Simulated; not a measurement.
**CdInS2: energies, forces and stress near the listed structure**

Method: DFT PBE, scalar-relativistic, plane waves, PAW.

## Step 1: The starting structure

Symmetry: P-3m1, No. 164, trigonal system. The conventional cell has a = 3.869 Å, b = 3.869 Å, c = 6.811 Å, α = 90.00°, β = 90.00°, γ = 120.00°. Around Cd (site symmetry -3m) lie 6 S at 2.79 Å. In (site symmetry -3m) is surrounded by 6 S at 2.83 Å. S (site symmetry 3m) is surrounded by 3 Cd at 2.79 Å and 3 In at 2.83 Å.

As a file:

```cif
data_structure
_symmetry_space_group_name_H-M 'P 1'
_symmetry_Int_Tables_number 1
_cell_length_a 3.8695
_cell_length_b 3.8695
_cell_length_c 6.8105
_cell_angle_alpha 90.000
_cell_angle_beta 90.000
_cell_angle_gamma 120.000
_cell_volume 88.31
loop_
_atom_site_label
_atom_site_type_symbol
_atom_site_fract_x
_atom_site_fract_y
_atom_site_fract_z
_atom_site_occupancy
Cd1 Cd 0.00000 0.00000 0.00000 1
In1 In 0.00000 0.00000 0.50000 1
S1 S 0.66667 0.33333 0.75505 1
S2 S 0.33333 0.66667 0.24495 1
```

The structure comes from the Materials Project (structure only).

## Step 2: A random distortion

What differs from the listed cell: strain xx, yy, zz, yz, xz, xy = +2.5, +3.5, +1.5, -0.3, +0.4, +0.7 %; atoms moved by 0.25 Å root mean square, at most 0.34 Å.

input.yaml

```yaml
crystal:
  lattice:
    - [3.9654596465, 0.0266995234, 0.0145880005]
    - [-1.9596073577, 3.4554221957, -0.0177493759]
    - [0.0256756943, -0.0212488505, 6.915751673]
  atoms:
    - { symbol: Cd, position: [-0.0168656173, 0.0180687911, -0.0070655304] }
    - { symbol: In, position: [-0.0468462409, -0.0441976657, 0.5156434251] }
    - { symbol: S, position: [0.6605006604, 0.2604404545, 0.7517056474] }
    - { symbol: S, position: [0.4032152742, 0.7656914041, 0.239716458] }
basis:
  ecutwfc: 420
kpoints:
  mp_grid: { grid: [10, 10, 6] }
hamiltonian:
  xc: pbe
scf:
  occupations: { method: gaussian, width: 0.1 }
output:
  forces: true
  stress: true
  eigenvalues: true
```

Started as:

```bash
> dft run input.yaml --threads 1 --pin off --max-ram 1331MiB --backend cpu --events-out ev --progress --plain --runs-dir out
```

What time and memory should one allow on 1 thread of an x86-64 CPU, shared host?

About 1.8 min, with a peak of 0.81 GiB.
